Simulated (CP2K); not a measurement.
# BGePNH7 (SMILES B[P](N)[GeH3]) at GFN2-xTB

Aim: the energy change on altering one bond length of BGePNH7 at GFN2-xTB, from 2 runs. 

Program for the calculation: CP2K 2026.2.

2 further runs of the same task are left out: 2 set aside as unsound or not needed.

### Step 1. Starting point

BGePNH7 has 11 atoms, charge 0, and is taken as a singlet. SMILES: `B[P](N)[GeH3]`. Geometry: a rough force-field guess. This is one conformer, not always the lowest.

Bond lengths: B1–P2 1.896 Å, P2–N3 1.776 Å, P2–Ge4 2.350 Å, B1–H5 1.236 Å, B1–H6 1.191 Å, N3–H7 1.096 Å, N3–H8 1.047 Å, Ge4–H9 1.531 Å, Ge4–H10 1.544 Å, Ge4–H11 1.486 Å. Some angles: B1–P2–N3 94.2°, B1–P2–Ge4 92.6°, N3–P2–Ge4 95.1°, P2–B1–H5 119.3°, P2–B1–H6 124.2°, P2–N3–H7 110.6°, P2–N3–H8 109.2°, P2–Ge4–H9 105.4°, P2–Ge4–H10 106.3°, P2–Ge4–H11 108.8°.

### Step 2. Energy and forces at GFN2-xTB

File mol.inp:

```
&FORCE_EVAL
 METHOD QUICKSTEP
 &DFT
  &QS
   METHOD XTB
   EPS_DEFAULT 1.0E-10
   &XTB
    GFN_TYPE TBLITE
    &TBLITE
     METHOD GFN2
    &END
    CHECK_ATOMIC_CHARGES F
   &END
  &END
  &POISSON
   PERIODIC NONE
   POISSON_SOLVER ANALYTIC
  &END
  &SCF
   SCF_GUESS ATOMIC
   EPS_SCF 1.0E-06
   MAX_SCF 150
   ADDED_MOS 2
   &DIAGONALIZATION
    ALGORITHM STANDARD
   &END
   &MIXING
    METHOD DIRECT_P_MIXING
    ALPHA 0.4
   &END
  &END
  ! extra output
  &PRINT
   &MOMENTS
    PERIODIC F
    REFERENCE COM
    MAX_MOMENT 1
   &END
   &MO ON
    ENERGIES T
    OCCUPATION_NUMBERS T
    NDIGITS 6
    &EACH
     QS_SCF 0
    &END
    ADD_LAST NUMERIC
   &END
   &HIRSHFELD OFF
   &END
  &END
 &END
 ! atoms, cell and kinds
 &SUBSYS
  ! box in angstrom
  &CELL
   ABC 15.1 16.5 16.5
   PERIODIC NONE
  &END
  &COORD
   B      6.359500     9.789000     8.735600
   P      6.157900     7.907600     8.849900
   N      7.103300     7.765300    10.346100
   Ge     7.978800     7.518400     7.416200
   H      5.996000    10.375800     7.709800
   H      6.693000    10.482800     9.643800
   H      8.083700     8.241500    10.229900
   H      7.374600     6.764500    10.488000
   H      7.468200     7.850300     6.012000
   H      8.315900     6.017200     7.539800
   H      9.104000     8.399900     7.822100
  &END
 &END
 ! extra output
 &PRINT
  &FORCES ON
  &END
 &END
&END

&GLOBAL
 PROJECT mol
 RUN_TYPE ENERGY_FORCE
 PRINT_LEVEL MEDIUM
&END
```

Started as:

```bash
$ OMP_NUM_THREADS=1 cp2k.psmp mol.inp > mol.out
```

Log, shortened:

```text
CP2K| version string:                                       CP2K version 2026.2
[...]
 GLOBAL| Method name                                                        CP2K
[...]
 GLOBAL| Run type                                                   ENERGY_FORCE
[...]
                             - Atoms:                                         11
[...]
                             - Spherical basis functions:                     33
[...]
 Number of electrons:                                                         24
[...]
  *** SCF run converged in    18 steps ***
[...]
  Fermi energy:                                                -0.30127562497883
[...]
 TB_DIPOLE| Moment [Debye]          1.46129428      -0.66757494      -0.63422466
 TB_DIPOLE| Derivative [a.u.]       0.00000000       0.00000000       0.00000000
[...]
 ENERGY| Total FORCE_EVAL ( QS ) energy [hartree]            -12.136999413071937
 FORCES| Atomic forces [hartree/bohr]
 FORCES|   Atom     x               y               z               |f|
 FORCES|      1 -1.51233180E-02  1.01177175E-02 -1.75446528E-02   2.52764277E-02
 FORCES|      2  2.21764213E-02  1.86838236E-02  1.38088912E-02   3.21179763E-02
 FORCES|      3  4.15786403E-02 -8.88804376E-03 -8.40384889E-03   4.33405737E-02
 FORCES|      4 -2.50823134E-02 -3.27021130E-03 -5.61219308E-03   2.59097170E-02
 FORCES|      5  7.46219553E-03 -1.33580814E-02  1.83240713E-02   2.38724589E-02
 FORCES|      6 -4.64215753E-04 -1.05302861E-02 -6.78597727E-03   1.25360244E-02
 FORCES|      7 -4.10689708E-02 -1.50659808E-02  5.81375196E-03   4.41298522E-02
 FORCES|      8 -1.03463298E-02  1.66883386E-02  3.87308711E-04   1.96391750E-02
 FORCES|      9  9.38440892E-03 -4.14447120E-03  4.11630157E-03   1.10538550E-02
 FORCES|     10  2.29628887E-03  1.07500415E-02 -2.08641511E-03   1.11888097E-02
 FORCES|     11  9.18719281E-03 -9.82846568E-04 -2.01723762E-03   9.45725894E-03
 FORCES| Sum     5.20417043E-18 -1.23599048E-17 -5.24753851E-17
 FORCES| Total atomic force                                       5.41619487E-17
[...]
```

Run time: 1.1 s. Hardware: 1 thread of AMD EPYC 7R43 (Zen 3), shared host; peak memory 0.18 GiB.

### Step 3. The distorted shape at the same level

File molecule.inp:

```
&FORCE_EVAL
    METHOD QS
    &DFT
        # Quickstep
        &QS
            METHOD XTB
            EPS_DEFAULT 1.0E-10
            &XTB
                GFN_TYPE TBLITE
                &TBLITE
                    METHOD GFN2
                &END TBLITE
                CHECK_ATOMIC_CHARGES F
            &END XTB
        &END QS
        &POISSON
            PERIODIC NONE
            POISSON_SOLVER ANALYTIC
        &END POISSON
        &SCF
            SCF_GUESS ATOMIC
            EPS_SCF 1.0E-06
            MAX_SCF 150
            ADDED_MOS 2
            &DIAGONALIZATION
                ALGORITHM STANDARD
            &END DIAGONALIZATION
            &MIXING
                METHOD DIRECT_P_MIXING
                ALPHA 0.4
            &END MIXING
        &END SCF
        &PRINT
            &MOMENTS
                PERIODIC F
                REFERENCE COM
                MAX_MOMENT 1
            &END MOMENTS
            &MO ON
                ENERGIES T
                OCCUPATION_NUMBERS T
                NDIGITS 6
                &EACH
                    QS_SCF 0
                &END EACH
                ADD_LAST NUMERIC
            &END MO
            &HIRSHFELD OFF
            &END HIRSHFELD
        &END PRINT
    &END DFT
    &SUBSYS
        # vacuum box
        &CELL
            ABC 15.1 16.9 16.5
            PERIODIC NONE
        &END CELL
        &COORD
            B      6.359500     9.780854     8.735600
            P      6.157900     7.899454     8.849900
            N      7.103300     7.757154    10.346100
            Ge     7.978800     7.510254     7.416200
            H      5.996000    10.367654     7.709800
            H      6.893106    10.890946    10.188736
            H      8.083700     8.233354    10.229900
            H      7.374600     6.756354    10.488000
            H      7.468200     7.842154     6.012000
            H      8.315900     6.009054     7.539800
            H      9.104000     8.391754     7.822100
        &END COORD
    &END SUBSYS
    &PRINT
        &FORCES ON
        &END FORCES
    &END PRINT
&END FORCE_EVAL

&GLOBAL
    PROJECT_NAME molecule
    RUN_TYPE ENERGY_FORCE
    PRINT_LEVEL MEDIUM
&END GLOBAL
```

Started as:

```bash
$ OMP_NUM_THREADS=1 cp2k.psmp molecule.inp > molecule.out
```

Log, shortened:

```text
CP2K| version string:                                       CP2K version 2026.2
[...]
 GLOBAL| Method name                                                        CP2K
[...]
 GLOBAL| Run type                                                   ENERGY_FORCE
[...]
                             - Atoms:                                         11
[...]
                             - Spherical basis functions:                     33
[...]
 Number of electrons:                                                         24
[...]
  *** SCF run converged in    19 steps ***
[...]
  Fermi energy:                                                -0.31281025490212
[...]
 TB_DIPOLE| Moment [Debye]          1.34631536      -1.58824353      -1.50780398
 TB_DIPOLE| Derivative [a.u.]       0.00000000       0.00000000       0.00000000
[...]
 ENERGY| Total FORCE_EVAL ( QS ) energy [hartree]            -12.060609707064053
 FORCES| Atomic forces [hartree/bohr]
 FORCES|   Atom     x               y               z               |f|
 FORCES|      1 -3.44645317E-03  2.87815890E-02  1.42374716E-02   3.22949454E-02
 FORCES|      2  2.46906268E-02  2.72341194E-02  1.98175202E-02   4.17619254E-02
 FORCES|      3  4.10894592E-02 -1.16372440E-02 -9.84353898E-03   4.38253849E-02
 FORCES|      4 -2.28116659E-02 -2.40413952E-03 -5.90001790E-03   2.36846406E-02
 FORCES|      5  9.71525035E-03 -9.51559274E-03  2.43798764E-02   2.79161417E-02
 FORCES|      6 -1.65170948E-02 -3.95014581E-02 -4.94682614E-02   6.54239139E-02
 FORCES|      7 -4.20183179E-02 -1.43297442E-02  5.88155213E-03   4.47825107E-02
 FORCES|      8 -1.01126444E-02  1.59637176E-02  8.64194881E-04   1.89169947E-02
 FORCES|      9  9.04176793E-03 -4.21554351E-03  3.95861117E-03   1.07328923E-02
 FORCES|     10  1.73069941E-03  1.07483666E-02 -1.94354786E-03   1.10589368E-02
 FORCES|     11  8.63837250E-03 -1.12407045E-03 -1.98386021E-03   8.93424396E-03
 FORCES| Sum     3.81639165E-17  1.97975317E-16 -1.20129601E-16
 FORCES| Total atomic force                                       2.34695189E-16
[...]
```

Wall time 1.1 s (1 thread of AMD EPYC 7R43 (Zen 3), shared host); peak memory 0.18 GiB.

### Step 4. Outcome

At GFN2-xTB:

| quantity | value |
| --- | --- |
| first shape: total energy | -12.13700 Eh |
| first shape: dipole moment (from atomic charges alone) | 1.73 D |
| first shape: HOMO energy | -10.14 eV |
| first shape: LUMO energy | -7.30 eV |
| first shape: HOMO–LUMO gap | 2.84 eV |
| first shape: largest force on an atom | 2.269 eV/Å |
| distorted shape: total energy | -12.06061 Eh |
| distorted shape: dipole moment (from atomic charges alone) | 2.57 D |
| distorted shape: HOMO energy | -10.31 eV |
| distorted shape: LUMO energy | -7.62 eV |
| distorted shape: HOMO–LUMO gap | 2.70 eV |
| distorted shape: largest force on an atom | 3.364 eV/Å |
| energy change with the B1–H6 bond stretched from 1.191 to 1.905 Å | 2.079 eV |

With the B1–H6 bond stretched from 1.191 to 1.905 Å the energy rises by 2.08 eV (201 kJ/mol). The first shape isn't relaxed at this level, so the change isn't measured from a minimum. The largest force (first shape) is 2.27 eV/Å: the shape isn't a stationary point for this species at this level. The dipole (first shape) comes from point charges on the atoms alone, without atomic dipoles, so it is partial. The dipole (distorted shape) comes from point charges on the atoms alone, without atomic dipoles, so it is partial.
